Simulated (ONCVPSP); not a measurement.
# Pseudopotential generation for osmium: ONCV, PBE

Aim: build the potential from the settings below, then test how well it stands in for the atom: other configurations, scattering, ghost states and the plane-wave cutoff that it needs.

The numbers are computed with ONCVPSP 4.0.1.1 (patched build) (PBE, scalar-relativistic, spin-unpolarised reference atom).

## (1) Settings

Typed settings, in words:

```json
{
 "element": "osmium (Os, Z = 76)",
 "type": "optimised norm-conserving Vanderbilt (ONCV)",
 "frozen core": "[Kr] 4d10",
 "valence charge": "30",
 "reference configuration": "4f14 5s2 5p6 5d6 6s2",
 "partial waves": "5s+6s: rc 1.50 bohr, ncon 4, nbas 8, qcut 8.4 1/bohr, 2 projectors; 5p: rc 2.00 bohr, ncon 4, nbas 8, qcut 6.7 1/bohr, 2 projectors, debl 1.3 Ha; 5d: rc 1.45 bohr, ncon 5, nbas 9, qcut 5.7 1/bohr, 3 projectors, debl 1.2 Ha; 4f: rc 1.00 bohr, ncon 4, nbas 8, qcut 15.8 1/bohr, 2 projectors, debl 0.8 Ha",
 "local potential": "polynomial inside 0.85 bohr (lpopt 5, dvloc0 0 Ha)",
 "core correction": "not asked for"
}
```

## (2) The generation run

Os.dat

```
# ATOM AND REFERENCE CONFIGURATION
# atsym  z   nc   nv     iexc    psfile
  Os 76.00    9    5        4      upf
#
#   n    l    f
    1    0    2.00
    2    0    2.00
    2    1    6.00
    3    0    2.00
    3    1    6.00
    3    2   10.00
    4    0    2.00
    4    1    6.00
    4    2   10.00
    4    3   14.00
    5    0    2.00
    5    1    6.00
    5    2    6.00
    6    0    2.00
#
# PSEUDOPOTENTIAL AND OPTIMIZATION
# lmax
    3
#
#   l,   rc,      ep,       ncon, nbas, qcut
    0    1.50    0.00    4    8    8.40
    1    2.00    0.00    4    8    6.70
    2    1.45    0.00    5    9    5.70
    3    1.00    0.00    4    8   15.80
#
# LOCAL POTENTIAL
# lloc, lpopt,  rc(5),   dvloc0
    4    5    0.85    0.00
#
# VANDERBILT-KLEINMAN-BYLANDER PROJECTORs
# l, nproj, debl
    0    2    2.70
    1    2    1.30
    2    3    1.20
    3    2    0.80
#
# MODEL CORE CHARGE
# icmod, fcfact, rcfact
    0    0.00    0.00
#
# LOG DERIVATIVE ANALYSIS
# epsh1, epsh2, depsh
   -5.00    5.00    0.04
#
# OUTPUT GRID
# rlmax, drl
    6.00    0.01
#
# TEST CONFIGURATIONS
# ncnf
    4
# nvcnf
#   n    l    f
    5
    4    3   14.00
    5    0    2.00
    5    1    6.00
    5    2    6.00
    6    0    1.00
#
    5
    4    3   14.00
    5    0    2.00
    5    1    6.00
    5    2    6.00
    6    0    0.00
#
    5
    4    3   14.00
    5    0    2.00
    5    1    6.00
    5    2    5.00
    6    0    0.00
#
    5
    4    3   13.00
    5    0    2.00
    5    1    6.00
    5    2    6.00
    6    0    2.00
#
```

Started as:

```
$ oncvpsp.x < Os.dat > Os.out
```

What the program wrote to Os.out (without the consistency checks and plot data):

```text
ONCVPSP  (Optimized Norm-Conservinng Vanderbilt PSeudopotential)
scalar-relativistic version 4.0.1.1, modified

#   n    l    f        energy (Ha)
    1    0    2.00    -2.7150734E+03
    2    0    2.00    -4.7284937E+02
    2    1    6.00    -4.1167993E+02
    3    0    2.00    -1.1003926E+02
    3    1    6.00    -9.2081844E+01
    3    2   10.00    -7.2038625E+01
    4    0    2.00    -2.3222497E+01
    4    1    6.00    -1.7333919E+01
    4    2   10.00    -1.0027450E+01
    4    3   14.00    -1.9101812E+00
    5    0    2.00    -3.3644808E+00
    5    1    6.00    -1.8683286E+00
    5    2    6.00    -2.2987448E-01
    6    0    2.00    -2.2589415E-01

Reference configufation results
  iterations    27
  all-electron total energy (Ha)   -1.72538533D+04

Begin loop to  construct optimized pseudo wave functions
and semi-local pseudopoentials for all angular momenta

Calculating optimized projector #   1

 for l=   0

    Fraction of norm inside rc  0.923393
    Optimizing pswf for qcut=   8.40 a_B^-1,  ecut=  35.28 Ha
    Residual kinetic energy error=  3.73D-06 Ha

    Energy error per electron        Cutoff
         Ha          eV             Ha
         0.01000     0.27211       21.07
         0.00100     0.02721       26.23
         0.00010     0.00272       30.21
         0.00001     0.00027       34.05

Calculating optimized projector #   2

 for l=   0

    Fraction of norm inside rc  0.050712
    Optimizing pswf for qcut=   8.40 a_B^-1,  ecut=  35.28 Ha
    Residual kinetic energy error=  2.91D-06 Ha

    Energy error per electron        Cutoff
         Ha          eV             Ha
         0.01000     0.27211       17.29
         0.00100     0.02721       24.15
         0.00010     0.00272       29.17
         0.00001     0.00027       33.33

WARNING wellstate: negative energy specified for n= 6 l=  1
WARNING scattering state with energy  0.25000000
WARNING will be used for the first projector

   Wellstate for l =  1  n =  6
     eigenvalue =   0.2500
     asymptotic potential =   0.7500
     half-point radius =  3.3393

Calculating optimized projector #   1

 for l=   1

    Fraction of norm inside rc  0.963345
    Optimizing pswf for qcut=   6.70 a_B^-1,  ecut=  22.45 Ha
    Residual kinetic energy error=  3.40D-08 Ha

    Energy error per electron        Cutoff
         Ha          eV             Ha
         0.01000     0.27211       10.66
         0.00100     0.02721       13.61
         0.00010     0.00272       16.23
         0.00001     0.00027       18.41

Calculating optimized projector #   2

 for l=   1

    Fraction of norm inside rc  0.148273
    Optimizing pswf for qcut=   6.70 a_B^-1,  ecut=  22.45 Ha
    Residual kinetic energy error=  1.97D-06 Ha

    Energy error per electron        Cutoff
         Ha          eV             Ha
         0.01000     0.27211        8.99
         0.00100     0.02721       11.82
         0.00010     0.00272       13.91
         0.00001     0.00027       17.00

   Wellstate for l =  2  n =  6
     eigenvalue =   0.9701
     asymptotic potential =   1.4701
     half-point radius =  3.5077

   Wellstate for l =  2  n =  7
     eigenvalue =   2.1701
     asymptotic potential =   2.6701
     half-point radius =  3.8134

Calculating optimized projector #   1

 for l=   2

    Fraction of norm inside rc  0.377039
    Optimizing pswf for qcut=   5.71 a_B^-1,  ecut=  16.30 Ha
    Residual kinetic energy error=  8.99D-04 Ha

    Energy error per electron        Cutoff
         Ha          eV             Ha
         0.01000     0.27211       12.63
         0.00100     0.02721       16.14
         0.00010     0.00272       27.67
         0.00001     0.00027       72.60

Calculating optimized projector #   2

 for l=   2

    Fraction of norm inside rc  0.143178
    Optimizing pswf for qcut=   5.71 a_B^-1,  ecut=  16.30 Ha
    Residual kinetic energy error=  9.51D-04 Ha

    Energy error per electron        Cutoff
         Ha          eV             Ha
         0.01000     0.27211       12.55
         0.00100     0.02721       16.13
         0.00010     0.00272       20.65
         0.00001     0.00027      152.09

Calculating optimized projector #   3

 for l=   2

    Fraction of norm inside rc  0.084076
    Optimizing pswf for qcut=   5.71 a_B^-1,  ecut=  16.30 Ha
    Residual kinetic energy error=  1.56D-03 Ha

    Energy error per electron        Cutoff
         Ha          eV             Ha
         0.01000     0.27211       13.08
         0.00100     0.02721       16.98
         0.00010     0.00272       42.72
         0.00001     0.00027       75.96

WARNING wellstate: negative energy specified for n= 5 l=  3
WARNING scattering state with energy  0.25000000
WARNING will be used for the first projector

   Wellstate for l =  3  n =  5
     eigenvalue =   0.2500
     asymptotic potential =   0.7500
     half-point radius = 11.6311

Calculating optimized projector #   1

 for l=   3

    Fraction of norm inside rc  0.933237
    Optimizing pswf for qcut=  15.79 a_B^-1,  ecut= 124.70 Ha
    Residual kinetic energy error=  4.61D-04 Ha

    Energy error per electron        Cutoff
         Ha          eV             Ha
         0.01000     0.27211      108.01
         0.00100     0.02721      119.83
         0.00010     0.00272      251.15
         0.00001     0.00027      358.25

Calculating optimized projector #   2

 for l=   3

    Fraction of norm inside rc  0.000200
    Optimizing pswf for qcut=  15.79 a_B^-1,  ecut= 124.70 Ha
    Residual kinetic energy error=  6.75D-07 Ha

    Energy error per electron        Cutoff
         Ha          eV             Ha
         0.01000     0.27211        2.03
         0.00100     0.02721       64.34
         0.00010     0.00272       90.63
         0.00001     0.00027      108.52

Construct Vanderbilt / Kleinmman-Bylander projectors

B matrix Hermiticity error, ll=   0
   1   2    4.8502E-04

  Orthonormal projector coefficients  2.3296E+01  2.2995E+00

B matrix Hermiticity error, ll=   1
   1   2    3.2434E-04

  Orthonormal projector coefficients  1.4778E+01  1.0971E+00

B matrix Hermiticity error, ll=   2
   1   2    1.4536E-04
   1   3   -2.5681E-04
   2   3    9.3722E-05

  Orthonormal projector coefficients -1.5748E+02  1.0628E+01  8.4343E-01

B matrix Hermiticity error, ll=   3
   1   2    4.4043E-05

  Orthonormal projector coefficients -2.5280E+01 -9.9113E+00

Pseudoatom total energy -429.143151

Diagnostic tests using Vanderbilt-Kleinman-Bylander pseudopotentials
  1 or more projectors used as specified by nproj input data

   l    rcore       rmatch      e in        delta e   norm test  slope test

   0   1.5058809   1.5516028  -3.3644808   0.0000104   1.0002683   1.0002656
   0   1.5058809   1.5516028  -0.2258941   0.0000081   1.0000646   1.0000507

   1   2.0067520   2.0676814  -1.8683286   0.0000007   1.0001642   1.0001591
   1   2.0067520   2.0676814   0.2500000   0.0000114   1.0002178   1.0002178

   2   1.4527897   1.4968995  -0.2298745   0.0000083   1.0000916   1.0001205
   2   1.4527897   1.4968995   0.9701255   0.0000138   1.0002999   1.0002999
   2   1.4527897   1.4968995   2.1701255   0.0000091   1.0004120   1.0004120

   3   1.0026006   1.0330417  -1.9101812  -0.0000230   1.0005783   1.0006152
   3   1.0026006   1.0330417   0.2500000   0.0000660   1.0008072   1.0008072

 Testing for bound ghosts
   n   l    E NL Schr. Eq   E Basis Diag.   E Cutoff

       0                       -7.155421    116.51  WARNING - GHOST(-)
   1   0       -3.364470       -3.364468    116.51
   2   0       -0.225886       -0.146970    116.51

   2   1       -1.868328       -1.868321     75.75

       2                      -54.017586    262.12  WARNING - GHOST(-)
   3   2       -0.229866       -0.215673    262.12

   4   3       -1.910204       -1.910057    387.89

 Testing for highly-localized positive-energy ghosts
       l    <radius>/rc     E Basis Diag.   E Cutoff

       1        0.530310        3.497771     75.75  WARNING - GHOST(+)

       2        0.646480       48.465070    262.12  WARNING - GHOST(+)

       2        0.509202       93.637531    262.12  WARNING - GHOST(+)

Test configuration 0

   n   l     f        eae           eps        diff
   1   0  2.0000-2715.07338289
   2   0  2.0000 -472.84936549
   2   1  6.0000 -411.67992553
   3   0  2.0000 -110.03926245
   3   1  6.0000  -92.08184394
   3   2 10.0000  -72.03862519
   4   0  2.0000  -23.22249729
   4   1  6.0000  -17.33391857
   4   2 10.0000  -10.02745036
   4   3 14.0000   -1.91018119   -1.91020416   -2.30D-05
   5   0  2.0000   -3.36448080   -3.36447035    1.04D-05
   5   1  6.0000   -1.86832863   -1.86832792    7.03D-07
   5   2  6.0000   -0.22987448   -0.22986617    8.31D-06
   6   0  2.0000   -0.22589415   -0.22588608    8.07D-06

    Total energies and differences
      AE_ref= -1.72538533D+04  AE_tst= -1.72538533D+04  dif=  0.00D+00
      PS_ref= -4.29143151D+02  PS_tst= -4.29143151D+02  dif=  1.44D-11
      PSP excitation error= -1.44D-11

Test configuration 1

   n   l     f        eae           eps        diff
   1   0  2.0000-2715.37036965
   2   0  2.0000 -473.14411200
   2   1  6.0000 -411.97472877
   3   0  2.0000 -110.33436812
   3   1  6.0000  -92.37695357
   3   2 10.0000  -72.33356469
   4   0  2.0000  -23.51781572
   4   1  6.0000  -17.62919982
   4   2 10.0000  -10.32261326
   4   3 14.0000   -2.20533468   -2.20700569   -1.67D-03
   5   0  2.0000   -3.66027807   -3.66068869   -4.11D-04
   5   1  6.0000   -2.16520566   -2.16534935   -1.44D-04
   5   2  6.0000   -0.51959560   -0.51953799    5.76D-05
   6   0  1.0000   -0.48294298   -0.48298200   -3.90D-05

    Total energies and differences
      AE_ref= -1.72538533D+04  AE_tst= -1.72535014D+04  dif=  3.52D-01
      PS_ref= -4.29143151D+02  PS_tst= -4.28791052D+02  dif=  3.52D-01
      PSP excitation error= -1.41D-04

Test configuration 2

   n   l     f        eae           eps        diff
   1   0  2.0000-2715.70820885
   2   0  2.0000 -473.47894437
   2   1  6.0000 -412.30964734
   3   0  2.0000 -110.66934890
   3   1  6.0000  -92.71194032
   3   2 10.0000  -72.66837248
   4   0  2.0000  -23.85293710
   4   1  6.0000  -17.96426499
   4   2 10.0000  -10.65750964
   4   3 14.0000   -2.54008427   -2.54372930   -3.65D-03
   5   0  2.0000   -3.99490762   -3.99584014   -9.33D-04
   5   1  6.0000   -2.50006319   -2.50042127   -3.58D-04
   5   2  6.0000   -0.84242710   -0.84231063    1.16D-04

    Total energies and differences
      AE_ref= -1.72538533D+04  AE_tst= -1.72528797D+04  dif=  9.74D-01
      PS_ref= -4.29143151D+02  PS_tst= -4.28169154D+02  dif=  9.74D-01
      PSP excitation error= -4.31D-04

Test configuration 3

   n   l     f        eae           eps        diff
   1   0  2.0000-2716.21560750
   2   0  2.0000 -473.98818263
   2   1  6.0000 -412.81890238
   3   0  2.0000 -111.17600786
   3   1  6.0000  -93.21860051
   3   2 10.0000  -73.17551167
   4   0  2.0000  -24.35850478
   4   1  6.0000  -18.46982775
   4   2 10.0000  -11.16310435
   4   3 14.0000   -3.04472012   -3.04509322   -3.73D-04
   5   0  2.0000   -4.49186805   -4.49197855   -1.10D-04
   5   1  6.0000   -2.98701657   -2.98725146   -2.35D-04
   5   2  5.0000   -1.28566109   -1.28552840    1.33D-04

    Total energies and differences
      AE_ref= -1.72538533D+04  AE_tst= -1.72518196D+04  dif=  2.03D+00
      PS_ref= -4.29143151D+02  PS_tst= -4.27108987D+02  dif=  2.03D+00
      PSP excitation error= -4.93D-04

Test configuration 4

   n   l     f        eae           eps        diff
   1   0  2.0000-2715.88962521
   2   0  2.0000 -473.70424842
   2   1  6.0000 -412.52948068
   3   0  2.0000 -110.95354141
   3   1  6.0000  -92.99503578
   3   2 10.0000  -72.94692155
   4   0  2.0000  -24.07706927
   4   1  6.0000  -18.17236989
   4   2 10.0000  -10.84822490
   4   3 13.0000   -2.70320311   -2.66397240    3.92D-02
   5   0  2.0000   -3.93012138   -3.93853699   -8.42D-03
   5   1  6.0000   -2.38671763   -2.40096185   -1.42D-02
   5   2  6.0000   -0.64719551   -0.64330699    3.89D-03
   6   0  2.0000   -0.53072888   -0.53222908   -1.50D-03

    Total energies and differences
      AE_ref= -1.72538533D+04  AE_tst= -1.72515545D+04  dif=  2.30D+00
      PS_ref= -4.29143151D+02  PS_tst= -4.26864771D+02  dif=  2.28D+00
      PSP excitation error=  2.05D-02
```

Run time: 8.8 s. Hardware: 1 thread of Neoverse-N1, shared host.

The projector energies used in the p channel were -1.868, 0.250 Ha; the program set a typed value aside. The projector energies used in the f channel were -1.910, 0.250 Ha; the program set a typed value aside.

All-electron and pseudo partial waves u(r) = r·R(r), from the program's wave files:

```tsv
r (bohr)	5d AE	5d PS	5s AE	5s PS
0.100	0.2410	0.0018	0.1944	0.0574
0.200	0.0136	0.0139	0.1568	0.1401
0.300	-0.3019	0.0439	-0.5686	0.2636
0.400	-0.3598	0.0967	-0.5504	0.4281
0.500	-0.2208	0.1730	-0.0529	0.6183
0.600	-0.0030	0.2688	0.4953	0.8088
0.700	0.2188	0.3762	0.8973	0.9710
0.800	0.4104	0.4862	1.1191	1.0820
0.900	0.5605	0.5897	1.1914	1.1290
1.000	0.6691	0.6777	1.1610	1.1123
1.100	0.7413	0.7432	1.0692	1.0426
1.200	0.7835	0.7838	0.9473	0.9370
1.300	0.8023	0.8022	0.8165	0.8139
1.400	0.8033	0.8033	0.6894	0.6890
1.500	0.7916	0.7915	0.5731	0.5730
1.600	0.7707	0.7706	0.4708	0.4707
1.700	0.7436	0.7436	0.3831	0.3830
1.800	0.7127	0.7126	0.3094	0.3093
1.900	0.6794	0.6793	0.2484	0.2483
2.000	0.6450	0.6450	0.1984	0.1984
2.100	0.6104	0.6104	0.1579	0.1578
2.200	0.5762	0.5762	0.1252	0.1251
2.300	0.5428	0.5428	0.0990	0.0989
2.400	0.5105	0.5105	0.0781	0.0780
2.500	0.4795	0.4794	0.0614	0.0614
2.600	0.4498	0.4497	0.0483	0.0483
```

## (3) Transferability, from the output's test configurations

The tests as a table, with energies relative to 4f14 5s2 5p6 5d6 6s2.

```tsv
valence configuration	charge	ΔE all-electron (eV)	error AE − PS (meV)
4f14 5s2 5p6 5d6 6s1	+1	9.577	-3.8
4f14 5s2 5p6 5d6 6s0	+2	26.492	-12
4f14 5s2 5p6 5d5 6s0	+3	55.339	-13
4f13 5s2 5p6 5d6 6s2	+1	62.556	+558
```

## (4) Does it scatter like the atom?

Taken from the files of the generation run. The phase is arctan(r·R′/R) of the radial function R, unwrapped, with energies in Ha. A pole is an energy at which the radial function vanishes at the test radius. The pseudo phase is shifted by a multiple of π to meet the all-electron one at the reference energy. Levels narrower than the energy grid can be missing from the poles. The last column is the largest difference on the grid between −0.5 and +0.5 Ha.

| channel | radius (bohr) | reference (Ha) | poles AE | poles PS | window around the reference with phases within 0.05 rad (Ha) | largest difference near zero (rad) |
| --- | --- | --- | --- | --- | --- | --- |
| s | 1.52 | -0.23 | -2.61 | -2.61 | the whole range | 0.000 |
| p | 2.03 | -1.87 | -1.65, 4.39 | -1.65, 3.29, 4.75 | below 3.2 | 0.000 |
| d | 1.47 | -0.23 | 2.76 | 2.76 | the whole range | 0.000 |
| f | 1.01 | -1.91 | -1.14 | -1.14 | the whole range | 0.000 |

Phases (rad) along the scan:

```tsv
E (Ha)	p AE	p PS	f AE	f PS
-4.96	1.361	1.361	1.046	1.046
-4.48	1.342	1.342	0.971	0.971
-4.00	1.317	1.317	0.853	0.853
-3.52	1.280	1.280	0.639	0.639
-3.04	1.215	1.215	0.197	0.197
-2.56	1.043	1.042	-0.562	-0.562
-2.08	-0.544	-0.545	-1.140	-1.140
-1.60	-1.603	-1.603	-1.422	-1.422
-1.12	-1.771	-1.772	-1.576	-1.576
-0.64	-1.892	-1.892	-1.677	-1.677
-0.16	-2.053	-2.053	-1.754	-1.754
0.32	-2.373	-2.373	-1.819	-1.819
0.80	-3.139	-3.140	-1.881	-1.881
1.28	-3.965	-3.969	-1.945	-1.945
1.76	-4.315	-4.321	-2.014	-2.014
2.24	-4.473	-4.481	-2.095	-2.095
2.72	-4.561	-4.576	-2.193	-2.192
3.20	-4.619	-4.671	-2.317	-2.316
3.68	-4.662	-7.731	-2.478	-2.475
4.16	-4.697	-7.809	-2.688	-2.683
4.64	-4.729	-7.846	-2.952	-2.943
```

## (5) Convergence and ghost test

From the same output: the cutoffs (Ha) at which the residual kinetic energy of the hardest occupied pseudo-wave falls to 1 and 0.1 mHa per electron are 120 Ha and 251 Ha.

The program's own ghost test: GHOST(-) flagged for s at -194.7 eV, d at -1469.9 eV; GHOST(+) flagged for p at 95.2 eV, d at 1318.8 eV, d at 2548.0 eV.

Cutoff (Ha) at which the first wave of each channel reaches a given error (Ha per electron):

```tsv
error	s	p	d	f
1.0e-02	21.1	10.7	12.6	108.0
3.2e-03	23.8	12.2	14.4	114.2
1.0e-03	26.2	13.6	16.1	119.8
3.2e-04	28.5	15.1	18.0	141.2
1.0e-04	30.2	16.2	27.7	251.1
3.2e-05	32.0	17.4	43.3	282.6
1.0e-05	34.0	18.4	72.6	358.2
```

## (6) Summary of results

| quantity | value |
| --- | --- |
| cutoffs for 1 and 0.1 mHa per electron, occupied waves | 120 Ha and 251 Ha |
| bound ghosts | s at -194.71 eV, d at -1469.89 eV |
| GHOST(+) flags | p at 95 eV, d at 1319 eV, d at 2548 eV |
| largest test error (AE − PS) | +558 meV, for 4f13 5s2 5p6 5d6 6s2 |
| largest phase difference near zero energy, channels read | 0.000 rad |
| projector energies reset by the program | p: -1.868, 0.250 Ha; f: -1.910, 0.250 Ha |

In words: It has a bound ghost (s, d), a state that the atom doesn't have, and that rules the file out. By total energies transferability is poor: the largest error is 558 meV on 62.6 eV, for 4f13 5s2 5p6 5d6 6s2. That test lies far up in energy; among those under 40 eV, nearer to bonding, the largest error is 12 meV. It counts as very hard, with 120 Ha needed at the looser tolerance. At the looser tolerance the 4f wave is the slowest; 5s needs 26 Ha. Near zero energy the phases of the channels with partial waves agree within 0.001 rad. The program also flags highly localised states, GHOST(+) (p, d). These are tests on the free atom; a crystal test is still owed.
